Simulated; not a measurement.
**ZrB: the effect of functional**

Crystal: ZrB.

```
Zr B
1.0
     0.00000    2.37060    2.37060
     2.37060    0.00000    2.37060
     2.37060    2.37060    0.00000
Zr B
1 1
Direct
  0.00000 0.00000 0.00000
  0.50000 0.50000 0.50000
```

The cell isn't the ideal one: volume scaled by 1.06.

Alike in all runs:

| Item | Value |
| --- | --- |
| Program | unnamed code |
| Task | single point |
| Potentials or basis | built-in PAW |
| k mesh | 10 × 10 × 10 |
| Occupations | fermi-dirac, width 0.05 eV |
| Spin | no spin polarisation |

| functional | cutoff | pressure (GPa) |
| --- | --- | --- |
| LDA | 420 eV (not typed: the program's choice for these potentials) | 10.9 |
| PBEsol | 420 eV (not typed: the program's choice for these potentials) | 14.7 |
| r2SCAN | 500 eV (not typed: the program's choice for these potentials) | ? |

Q: What does the run with functional r2SCAN give?

A: Pressure 21.1 GPa.

Caveats: the PAW data sets come from PBE, with cores solved anew for the run's functional, which leaves a small shift of forces and pressure.

Runs at the PBE level aren't shown here.

Wall times with 2 atoms in the input: LDA single point, 0.69 s; PBEsol single point, 0.87 s; r2SCAN single point, 1.7 s. They ran on 2 threads of Arm Neoverse V1. Each time covers all that its run computed. The hosts were shared, so the times are rough. The program was a development build.
